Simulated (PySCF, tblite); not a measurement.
# C₂H₅N: metal-cation adducts, part 3 of 3

tblite 0.8.0 and PySCF 2.14.0. Atoms count from 0.

## Step 18: Optimising the geometry with GFN2-xTB

This step treats C2H5NRb+, `C1CN1.[Rb+]`.

The job: settings as JSON, then the geometry in Å.

```
{"job": {"kind": "relax", "xc": "GFN2-xTB", "basis": "xTB"}, "charge": 1, "multiplicity": 1}
C      0.797800    -0.075700     0.001700
C     -0.665100    -0.414400    -0.034800
N     -0.176800     0.824500    -0.575100
H      1.230800     0.196900     0.953200
H      1.469800    -0.543900    -0.689600
H     -1.042000    -1.158000    -0.742500
H     -1.194600    -0.409400     0.931100
H     -0.381800     1.615500     0.057500
Rb    -0.461900     2.379200    -3.195800
```

The log of the run:

```text
step      E/eV     max force
  0    -260.34752    1.169
  1    -260.37835    0.344
  2    -260.38425    0.186
  3    -260.38713    0.129
  4    -260.38897    0.122
  5    -260.39157    0.153
  6    -260.39431    0.200
  7    -260.39721    0.175
  8    -260.39933    0.139
  9    -260.40118    0.134
 10    -260.40308    0.131
 11    -260.40514    0.166
 12    -260.40730    0.158
 13    -260.40958    0.157
 14    -260.41233    0.181
 15    -260.41587    0.207
 16    -260.41945    0.182
 17    -260.42261    0.188
 18    -260.42625    0.218
 19    -260.43020    0.250
 20    -260.43401    0.246
 21    -260.43786    0.196
 22    -260.44156    0.190
 23    -260.44452    0.157
 24    -260.44590    0.085
 25    -260.44648    0.078
 26    -260.44699    0.050
 27    -260.44726    0.046
 28    -260.44742    0.031
 29    -260.44755    0.047
 30    -260.44771    0.034
 31    -260.44785    0.030
 32    -260.44792    0.022
 33    -260.44796    0.022
 34    -260.44802    0.022
 35    -260.44807    0.018
 36    -260.44811    0.016
 37    -260.44814    0.018
 38    -260.44818    0.017
 39    -260.44823    0.022
 40    -260.44828    0.019
 41    -260.44829    0.008
```

Along the way: (not every step is listed)

| step | energy from step 0 (eV) | largest force (eV/Å) |
| --- | --- | --- |
| 0 | 0.0000 | 1.1690 |
| 1 | -0.0308 | 0.3437 |
| 2 | -0.0367 | 0.1865 |
| 3 | -0.0396 | 0.1291 |
| 4 | -0.0414 | 0.1218 |
| 5 | -0.0441 | 0.1530 |
| 6 | -0.0468 | 0.2002 |
| 7 | -0.0497 | 0.1746 |
| 8 | -0.0518 | 0.1391 |
| 10 | -0.0556 | 0.1308 |
| 12 | -0.0598 | 0.1577 |
| 14 | -0.0648 | 0.1808 |
| 16 | -0.0719 | 0.1824 |
| 18 | -0.0787 | 0.2178 |
| 20 | -0.0865 | 0.2456 |
| 22 | -0.0940 | 0.1905 |
| 24 | -0.0984 | 0.0854 |
| 26 | -0.0995 | 0.0502 |
| 28 | -0.0999 | 0.0315 |
| 30 | -0.1002 | 0.0340 |
| 32 | -0.1004 | 0.0219 |
| 34 | -0.1005 | 0.0220 |
| 36 | -0.1006 | 0.0157 |
| 37 | -0.1006 | 0.0184 |
| 38 | -0.1007 | 0.0171 |
| 39 | -0.1007 | 0.0217 |
| 40 | -0.1008 | 0.0192 |
| 41 | -0.1008 | 0.0083 |

Close pairs (by a distance rule), those that changed most:

| bond | before (Å) | after (Å) | change (Å) |
| --- | --- | --- | --- |
| N2–Rb8 | 3.060 | 2.851 | -0.210 |
| C0–C1 | 1.502 | 1.474 | -0.028 |
| C1–N2 | 1.437 | 1.458 | +0.021 |
| C1–H6 | 1.102 | 1.084 | -0.018 |
| C0–H4 | 1.072 | 1.086 | +0.014 |
| N2–H7 | 1.033 | 1.021 | -0.013 |
| C0–N2 | 1.447 | 1.458 | +0.012 |
| C1–H5 | 1.094 | 1.086 | -0.008 |

The end geometry stands in the next job.

## Step 19: Vibrational analysis with GFN2-xTB

The job: settings as JSON, then the geometry in Å.

```
{"job": {"kind": "ir", "xc": "GFN2-xTB", "basis": "xTB"}, "charge": 1, "multiplicity": 1}
C      0.766503     0.003706    -0.059642
C     -0.667072    -0.338319    -0.091243
N     -0.227280     1.020795    -0.383106
H      1.259664     0.067019     0.903250
H      1.405860    -0.313569    -0.877705
H     -1.059457    -0.903575    -0.930898
H     -1.174767    -0.513607     0.849804
H     -0.389162     1.620959     0.426282
Rb    -0.338129     1.771406    -3.131075
```

The log of the run:

```text
mode    cm-1     km/mol
  1      53.2      2.95
  2      71.5      8.37
  3     154.1      7.92
  4     791.0      7.36
  5     913.6     22.83
  6     959.2      0.08
  7     984.2     55.27
  8    1014.6     15.19
  9    1072.1      1.91
 10    1075.6      2.54
 11    1096.6      7.20
 12    1192.6     23.46
 13    1232.7     28.45
 14    1314.1     14.58
 15    1424.4      4.55
 16    1475.7      2.33
 17    2996.1      7.92
 18    3008.0      9.88
 19    3048.5      1.69
 20    3059.2     10.07
 21    3317.2      3.25
ZPE 180.960  H(298)-E 197.806  G(298)-E 100.918 kJ/mol  S 324.96 J/(mol K)
```

The strongest bands and the atoms that carry them (share of the mass-weighted mode):

| cm⁻¹ | km/mol | atoms |
| --- | --- | --- |
| 914 | 22.8 | H7 22 %, H5 20 %, H4 20 %, H3 16 % |
| 984 | 55.3 | N2 36 %, C1 16 %, C0 16 % |
| 1015 | 15.2 | H7 35 %, H3 16 %, H6 16 %, H5 13 % |
| 1193 | 23.5 | H7 51 %, C0 11 %, C1 10 % |
| 1233 | 28.4 | H7 51 %, N2 17 % |
| 1314 | 14.6 | N2 19 %, C1 18 %, C0 18 %, H3 13 % |
| 3008 | 9.9 | H5 47 %, H4 40 % |
| 3059 | 10.1 | H6 49 %, H3 37 % |

## Step 20: Optimising the geometry at PBE0-D3(BJ)/def2-SVP

This step treats C₂H₅NRb+, `C1CN1.[Rb+]`.

Settings changed since step 19:

```diff
@@ -1,2 +1,2 @@
-{"job": {"kind": "ir", "xc": "GFN2-xTB", "basis": "xTB"}, "charge": 1, "multiplicity": 1}
+{"job": {"xc": "PBE0", "basis": "def2-SVP", "d3": "d3bj", "grid": 1, "kind": "geom"}, "charge": 1, "multiplicity": 1}
 C      0.766503     0.003706    -0.059642
```

The log of the run:

```text
step   0  E = -157.62890544  max force = 0.006565
step   1  E = -157.62990572  max force = 0.003873
step   2  E = -157.63001680  max force = 0.002243
step   3  E = -157.63009262  max force = 0.000785
step   4  E = -157.63009317  max force = 0.000028
optimisation converged
```

It took 25 s on 1 thread of Arm Neoverse N1, shared host.

Along the way:

| step | energy from step 0 (eV) | largest force component (eV/Å) |
| --- | --- | --- |
| 0 | 0.0000 | 0.3376 |
| 1 | -0.0272 | 0.1992 |
| 2 | -0.0302 | 0.1153 |
| 3 | -0.0323 | 0.0404 |
| 4 | -0.0323 | 0.0014 |

Distances of close pairs at the start and the end, largest changes first:

| bond | before (Å) | after (Å) | change (Å) |
| --- | --- | --- | --- |
| N2–Rb8 | 2.851 | 2.880 | +0.029 |
| C1–N2 | 1.458 | 1.468 | +0.010 |
| C1–H6 | 1.084 | 1.094 | +0.010 |
| C0–H3 | 1.084 | 1.094 | +0.010 |
| C0–N2 | 1.458 | 1.468 | +0.010 |
| C1–H5 | 1.086 | 1.095 | +0.009 |
| C0–H4 | 1.086 | 1.095 | +0.009 |
| C0–C1 | 1.474 | 1.471 | -0.003 |

The final coordinates are the input of the step that follows.

| at the end point | value |
| --- | --- |
| point group (found at 0.08 Å tolerance) | Cs |
| rotational constants (GHz, main isotopes) | 17.024, 1.345, 1.313 |

## Step 21: Harmonic vibrations (C2H5NRb+): PBE0-D3(BJ)/def2-SVP

The job: settings as JSON, then the geometry in Å.

```
{"job": {"xc": "PBE0", "basis": "def2-SVP", "d3": "d3bj", "grid": 2, "kind": "hessian"}, "charge": 1, "multiplicity": 1}
C      0.780393    -0.052073    -0.062382
C     -0.650094    -0.393877    -0.087543
N     -0.211322     0.961014    -0.445225
H      1.274573     0.057422     0.907324
H      1.438365    -0.401501    -0.864294
H     -1.051723    -0.996575    -0.908267
H     -1.172455    -0.527366     0.864236
H     -0.374235     1.586071     0.344934
Rb    -0.457179     2.180285    -3.042607
```

The log of the run:

```text
coarse grid: 35928 points
cycle   1  E = -157.5982089235  dE = -2.348e+00  |g| = 3.389e-01  |ddm| = 3.034e+00
cycle   2  E = -157.6083138691  dE = -1.010e-02  |g| = 3.061e-01  |ddm| = 8.020e-01
cycle   3  E = -157.6279326114  dE = -1.962e-02  |g| = 9.965e-02  |ddm| = 3.872e-01
cycle   4  E = -157.6300554970  dE = -2.123e-03  |g| = 1.234e-02  |ddm| = 8.834e-02
cycle   5  E = -157.6300847317  dE = -2.923e-05  |g| = 5.846e-03  |ddm| = 1.584e-02
cycle   6  E = -157.6300930582  dE = -8.327e-06  |g| = 6.474e-04  |ddm| = 5.119e-03
final grid: 74312 points
cycle   7  E = -157.6301094860  dE = -7.332e-08  |g| = 5.345e-04  |ddm| = 1.514e-03
cycle   8  E = -157.6301094874  dE = -1.389e-09  |g| = 5.326e-04  |ddm| = 1.018e-03
cycle   9  E = -157.6301095576  dE = -7.025e-08  |g| = 4.927e-05  |ddm| = 4.722e-04
cycle  10  E = -157.6301095582  dE = -5.862e-10  |g| = 7.915e-06  |ddm| = 5.710e-05
cycle  11  E = -157.6301095582  dE = -1.279e-11  |g| = 3.027e-06  |ddm| = 9.574e-06
converged SCF energy = -157.6301095582

mode    cm-1
  1      90.0
  2      93.8
  3     190.5
  4     791.5
  5     905.9
  6     923.7
  7     933.2
  8    1038.3
  9    1128.4
 10    1131.4
 11    1150.0
 12    1251.5
 13    1295.8
 14    1305.6
 15    1470.8
 16    1521.5
 17    3143.9
 18    3150.5
 19    3244.4
 20    3252.8
 21    3545.6
ZPE 188.764  H(298)-E 205.112  G(298)-E 109.218 kJ/mol  S 321.63 J/(mol K)
```

It took 2.1 min on 1 thread of Arm Neoverse N1, shared host; peak memory 1.4 GiB.

Zero-point energy 188.76 kJ/mol (xTB gave 180.96).

## Step 22: Single point (C₂H₅NRb+): wB97X-D3(BJ)/def2-TZVP

Geometry: PBE0-D3(BJ)/def2-SVP.

Settings changed since step 21:

```diff
@@ -1,2 +1,2 @@
-{"job": {"xc": "PBE0", "basis": "def2-SVP", "d3": "d3bj", "grid": 2, "kind": "hessian"}, "charge": 1, "multiplicity": 1}
+{"job": {"kind": "sp", "xc": "wB97X", "basis": "def2-TZVP", "d3": "d3bj", "grid": 2}, "charge": 1, "multiplicity": 1}
 C      0.780393    -0.052073    -0.062382
```

The log of the run:

```text
coarse grid: 35928 points
cycle   1  E = -157.9904659083  dE = -2.121e+00  |g| = 3.942e-01  |ddm| = 2.906e+00
cycle   2  E = -158.0151401798  dE = -2.467e-02  |g| = 2.365e-01  |ddm| = 5.524e-01
cycle   3  E = -158.0249817197  dE = -9.842e-03  |g| = 8.135e-02  |ddm| = 1.693e-01
cycle   4  E = -158.0262632614  dE = -1.282e-03  |g| = 1.125e-02  |ddm| = 4.816e-02
cycle   5  E = -158.0262946284  dE = -3.137e-05  |g| = 3.306e-03  |ddm| = 1.130e-02
cycle   6  E = -158.0262975454  dE = -2.917e-06  |g| = 8.329e-04  |ddm| = 3.573e-03
final grid: 74312 points
cycle   7  E = -158.0262907371  dE = -4.466e-07  |g| = 5.543e-04  |ddm| = 2.472e-03
cycle   8  E = -158.0262907794  dE = -4.226e-08  |g| = 4.105e-04  |ddm| = 7.409e-04
cycle   9  E = -158.0262908166  dE = -3.726e-08  |g| = 5.092e-05  |ddm| = 2.627e-04
cycle  10  E = -158.0262908177  dE = -1.098e-09  |g| = 3.298e-05  |ddm| = 9.450e-05
converged SCF energy = -158.0262908177
```

Run time: 9.2 s. Hardware: 1 thread of Arm Neoverse N1, shared host; peak memory 0.59 GiB.

## Step 23: Metal-cation adducts: wB97X-D3(BJ)/def2-TZVP

This step combines the energies above: geometries from PBE0-D3(BJ)/def2-SVP, zero-point and thermal terms from PBE0-D3(BJ)/def2-SVP.

The job: settings as JSON, then the geometry in Å.

```
{"job": {"kind": "mc", "partners": ["Cu+", "Na+", "Rb+"], "geom": {"xc": "PBE0", "basis": "def2-SVP", "d3": "d3bj", "grid": 1}, "hess": 1, "level": {"xc": "wB97X", "basis": "def2-TZVP", "d3": "d3bj"}}, "charge": 0, "multiplicity": 1}
C      0.781602    -0.069563     0.006965
C     -0.654411    -0.423059    -0.011796
N     -0.194223     0.832135    -0.578283
H      1.233259     0.182325     0.973804
H      1.473019    -0.540032    -0.700967
H     -1.030982    -1.156288    -0.733674
H     -1.195032    -0.415245     0.942078
H     -0.393262     1.606510     0.052454
```

Output (the driver's rows laid out field by field):

```text
metal-cation adducts, wB97X-D3(BJ)/def2-TZVP // PBE0-D3(BJ)/def2-SVP

row 1
  formula                 C2H5CuN
  charge                  1
  multiplicity            1
  smiles                  C1CN1.[Cu+]
  kept                    yes
  pieces                  1
  point_group             Cs
  partner                 Cu+
  start_atom              2
  bound_to                2 N 1.921
  nearest                 2 N 1.921
  parent_bonds_kept       yes
  electronic              271.02
  enthalpy                266.34
  free_energy             233.29
  partner_charge          0.761

row 2
  formula                 C2H5NNa
  charge                  1
  multiplicity            1
  smiles                  C1CN1.[Na+]
  kept                    yes
  pieces                  1
  point_group             Cs
  partner                 Na+
  start_atom              2
  bound_to                2 N 2.291
  nearest                 2 N 2.291
  parent_bonds_kept       yes
  electronic              140.44
  enthalpy                136.73
  free_energy             107.2
  partner_charge          0.919

row 3
  formula                 C2H5NRb
  charge                  1
  multiplicity            1
  smiles                  C1CN1.[Rb+]
  kept                    yes
  pieces                  1
  point_group             Cs
  partner                 Rb+
  start_atom              2
  bound_to                2 N 2.88
  nearest                 2 N 2.88
  parent_bonds_kept       yes
  electronic              89.34
  enthalpy                86.52
  free_energy             59.08
```

Wall time 9.3 min (1 thread of Arm Neoverse N1, shared host).

Some single points behind these values are not shown above.

Energy given off on binding (kJ/mol, gas phase, 298 K for the thermal columns):

| partner | nearest atom | electronic | enthalpy | free energy |
| --- | --- | --- | --- | --- |
| Cu+ | N2, 1.92 Å | 271.0 | 266.3 | 233.3 |
| Na+ | N2, 2.29 Å | 140.4 | 136.7 | 107.2 |
| Rb+ | N2, 2.88 Å | 89.3 | 86.5 | 59.1 |

## Step 24: Outcome

What follows sums up all 3 parts.

| quantity | value |
| --- | --- |
| strongest single infrared mode (GFN2-xTB) | 3031 cm⁻¹, 65 km/mol |
| zero-point energy (GFN2-xTB) | 43.1 kcal/mol |
| point group | Cs |
| rotational constants (main isotopes) | 23.37, 21.23, 13.63 GHz |
| binding enthalpy (−ΔH), Cu+ (wB97X-D3(BJ)/def2-TZVP) | 266.3 kJ/mol |
| binding enthalpy (−ΔH), Na+ (wB97X-D3(BJ)/def2-TZVP) | 136.7 kJ/mol |
| binding enthalpy (−ΔH), Rb+ (wB97X-D3(BJ)/def2-TZVP) | 86.5 kJ/mol |

**Reading.** All 18 modes are real, so the xTB geometry is a minimum. The strongest single mode, at 3031 cm⁻¹, moves mainly H6 and H3. GFN2-xTB is a fitted tight-binding method: band positions and strengths are rough. Its intensities can rank the bands wrongly. Relaxing lowered the energy by 0.026 eV in 2 steps; the close pair that moved most is C1–H5, from 1.081 to 1.096 Å (PBE0/def2-SVP). Steps that list no spin-orbit terms leave them out, which matters at and beside the heavy atoms. At wB97X-D3(BJ)/def2-TZVP the binding enthalpy (−ΔH) runs from 86.5 kJ/mol (Rb+) to 266.3 kJ/mol (Cu+).
